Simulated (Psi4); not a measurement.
# BLYP/def2-TZVPP (core potential) run of PbS (SMILES [S][Pb])

What is the vertical ionisation energy of PbS at BLYP/def2-TZVPP (core potential)? Input form: a Python script.

The calculation is run with Psi4 1.11.

1 further run of the same task is left out (it didn't finish).

## Step 1: The structure to begin with

PbS has 2 atoms, charge 0, and is taken as a singlet. As SMILES, `[S][Pb]`. Geometry: the measured bond length.

Bond lengths: S1–Pb2 2.287 Å.

## Step 2: The energy at BLYP/def2-TZVPP (core potential)

File run.py:

```python
import psi4

psi4.set_memory('1600 MB')
psi4.set_num_threads(1)
psi4.set_output_file('output.dat', False)

m = psi4.geometry("""
S      0.000000     0.000000     0.000000
Pb     0.000000     0.000000     2.286863
units angstrom
symmetry c1
""")

psi4.set_options({
    'basis': 'def2-TZVPP',
    'reference': 'rks',
    'puream': True,
    'e_convergence': 1e-09,
    'd_convergence': 1e-08,
    'scf_type': 'pk',
    'dft_radial_points': 99,
    'dft_spherical_points': 590,
})

e, wfn = psi4.energy("BLYP", return_wfn=True)
print('E =', round(e, 9))
for k, v in sorted(psi4.core.scalar_variables().items()):
    print(f'{k:45s} {v:18.10f}')
```

Launch:

```
python run.py
```

output.dat:

```text
[...]
    !!!  WARNING: ECP capability is in beta. Please check occupations closely.  !!!
[...]
  Running in c1 symmetry.
[...]
  Nuclear repulsion =   81.452355543747046
[...]
  Multiplicity = 1
[...]
  Nalpha       = 19
  Nbeta        = 19
[...]
    Number of basis functions: 92
[...]
 WARNING: Atomic UHF is not converging! Try casting from a smaller basis or call Rob at CCMST.
   -------------------------
[...]
   @RKS iter   1:  -590.80615589572244   -1.06624e+00   9.01377e-03 ADIIS/DIIS
[...]
   @RKS iter  13:  -591.10675881170869   -2.50111e-12   5.63255e-09 DIIS
[...]
    Orbital Energies [Eh]
    ---------------------
    Doubly Occupied:
       1A    -88.073171     2A     -7.635071     3A     -5.660363
       4A     -5.660167     5A     -5.660167     6A     -5.334376
       7A     -3.207149     8A     -3.207149     9A     -3.198329
      10A     -0.791332    11A     -0.788216    12A     -0.788216
      13A     -0.781045    14A     -0.781045    15A     -0.590497
      16A     -0.429386    17A     -0.222536    18A     -0.215835
      19A     -0.215835
[...]
  @RKS Final Energy:  -591.10675881170869
   => Energetics <=
    Nuclear Repulsion Energy =             81.4523555437470463
    One-Electron Energy =               -1049.0981190174970834
    Two-Electron Energy =                 418.2480793938375427
    DFT Exchange-Correlation Energy =     -41.7090747317961075
    Empirical Dispersion Energy =           0.0000000000000000
    VV10 Nonlocal Energy =                  0.0000000000000000
    Total Energy =                       -591.1067588117086871
[...]
 Multipole Moments:
 ------------------------------------------------------------------------------------
     Multipole            Electronic (a.u.)      Nuclear  (a.u.)        Total (a.u.)
 ------------------------------------------------------------------------------------
 L = 1.  Multiply by 2.5417464519 to convert [e a0] to [Debye]
 Dipole X            :         -0.0000000            0.0000000           -0.0000000
 Dipole Y            :          0.0000000            0.0000000            0.0000000
 Dipole Z            :         48.7032502          -47.2633245            1.4399258
 Magnitude           :                                                    1.4399258
[...]
```

Standard output:

```text
E = -591.106758812
CURRENT ENERGY                                   -591.1067588117
CURRENT REFERENCE ENERGY                         -591.1067588117
DD SOLVATION ENERGY                                 0.0000000000
DFT FUNCTIONAL TOTAL ENERGY                      -591.1067588117
DFT TOTAL ENERGY                                 -591.1067588117
DFT VV10 ENERGY                                     0.0000000000
DFT XC ENERGY                                     -41.7090747318
GRID ELECTRONS ALPHA                               18.9999997961
GRID ELECTRONS BETA                                18.9999997961
GRID ELECTRONS TOTAL                               37.9999995922
NUCLEAR REPULSION ENERGY                           81.4523555437
ONE-ELECTRON ENERGY                             -1049.0981190175
PCM POLARIZATION ENERGY                             0.0000000000
PE ENERGY                                           0.0000000000
SCF ITERATION ENERGY                             -591.1067588117
SCF ITERATIONS                                     13.0000000000
SCF TOTAL ENERGY                                 -591.1067588117
TWO-ELECTRON ENERGY                               418.2480793938
XC GRID RADIAL POINTS                              99.0000000000
XC GRID SPHERICAL POINTS                          590.0000000000
XC GRID TOTAL POINTS                           108897.0000000000
```

It took 5.1 s on 1 thread of AMD EPYC 9R45 (Zen 5), shared host; peak memory 0.58 GiB.

## Step 3: The doublet cation, same level

File calc.py:

```python
import psi4

psi4.set_memory(1600000000)
psi4.set_num_threads(1)
psi4.core.set_output_file('psi4.out', False)

geom = psi4.geometry("""
1 2
S      0.00000000     0.00000000     0.00000000
Pb     0.00000000     0.00000000     4.32154475
units bohr
symmetry c1
""")

options = {'reference': 'uks', 'puream': True, 'e_convergence': 1e-09, 'd_convergence': 1e-08, 'scf_type': 'pk', 'dft_radial_points': 99, 'dft_spherical_points': 590, 'maxiter': 200}
psi4.set_options(options)

energy_value, wavefunction = psi4.energy('blyp/def2-TZVPP', return_wfn=True)
psi4.oeprop(wavefunction, 'MULLIKEN_CHARGES', 'MAYER_INDICES', 'QUADRUPOLE', title='BLYP')
print(f'blyp/def2-TZVPP energy: {energy_value:.10f} Eh')
```

Launch:

```
python calc.py
```

psi4.out (excerpt; [...] marks lines left out):

```text
[...]
    !!!  WARNING: ECP capability is in beta. Please check occupations closely.  !!!
[...]
  Running in c1 symmetry.
[...]
  Nuclear repulsion =   81.452355665181983
[...]
  Multiplicity = 2
[...]
  Nalpha       = 19
  Nbeta        = 18
[...]
    Number of basis functions: 92
[...]
 WARNING: Atomic UHF is not converging! Try casting from a smaller basis or call Rob at CCMST.
   -------------------------
[...]
   @UKS iter   1:  -590.59712453030784   -8.62658e-01   7.36800e-03 ADIIS/DIIS
[...]
   @UKS iter  13:  -590.77790269164700   -3.71756e-11   8.20380e-09 DIIS
[...]
   @S^2 Observed:                7.540884611E-01
[...]
  @UKS Final Energy:  -590.77790269164700
   => Energetics <=
    Nuclear Repulsion Energy =             81.4523556651819831
    One-Electron Energy =               -1039.3487097197776166
    Two-Electron Energy =                 408.6107929456254624
    DFT Exchange-Correlation Energy =     -41.4923415826769215
    Empirical Dispersion Energy =           0.0000000000000000
    VV10 Nonlocal Energy =                  0.0000000000000000
    Total Energy =                       -590.7779026916470002
[...]
 Multipole Moments:
 ------------------------------------------------------------------------------------
     Multipole            Electronic (a.u.)      Nuclear  (a.u.)        Total (a.u.)
 ------------------------------------------------------------------------------------
 L = 1.  Multiply by 2.5417464519 to convert [e a0] to [Debye]
 Dipole X            :          0.0000027            0.0000000            0.0000027
 Dipole Y            :          0.0000019            0.0000000            0.0000019
 Dipole Z            :         47.3175203          -47.2633244            0.0541959
 Magnitude           :                                                    0.0541959
 L = 2.  Multiply by 1.3450342976 to convert [e a0^2] to [Debye ang]
 Quadrupole XX       :        -23.8887126            0.0000000          -23.8887126
 Quadrupole XY       :         -0.0114809            0.0000000           -0.0114809
[...]
  Mulliken Charges: (a.u.)
   Center  Symbol    Alpha    Beta     Spin     Total
       1     S     8.47022  7.53003  0.94019 -0.00025
       2    PB    10.52978 10.46997  0.05981  1.00025
   Total alpha = 19.00000, Total beta = 18.00000, Total charge =  1.00000
  Mayer Bond Indices:
  Total Bond Index:
  Irrep: 1 Size: 2 x 2
                 1                   2
[...]
```

On the terminal:

```text
blyp/def2-TZVPP energy: -590.7779026916 Eh
```

It took 7.2 s on 1 thread of AMD EPYC 9R45 (Zen 5), shared host; peak memory 0.59 GiB.

## Step 4: Outcome

At BLYP/def2-TZVPP (core potential):

| quantity | value |
| --- | --- |
| singlet PbS: total energy | -591.10676 Eh |
| singlet PbS: dipole moment | 3.66 D |
| singlet PbS: HOMO energy | -5.87 eV |
| singlet PbS: LUMO energy | -2.99 eV |
| singlet PbS: HOMO–LUMO gap | 2.88 eV |
| doublet cation: total energy | -590.77790 Eh |
| doublet cation: HOMO energy (highest over α and β) | -12.31 eV |
| doublet cation: LUMO energy (lowest over α and β) | -12.08 eV |
| doublet cation: ⟨S²⟩ | 0.754 |
| vertical ionisation energy (to the doublet cation) | 8.949 eV |

What this shows: The vertical ionisation energy comes to 8.95 eV (863 kJ/mol). −ε(HOMO) before ionisation, 5.87 eV, is 3.08 eV below this ionisation energy.
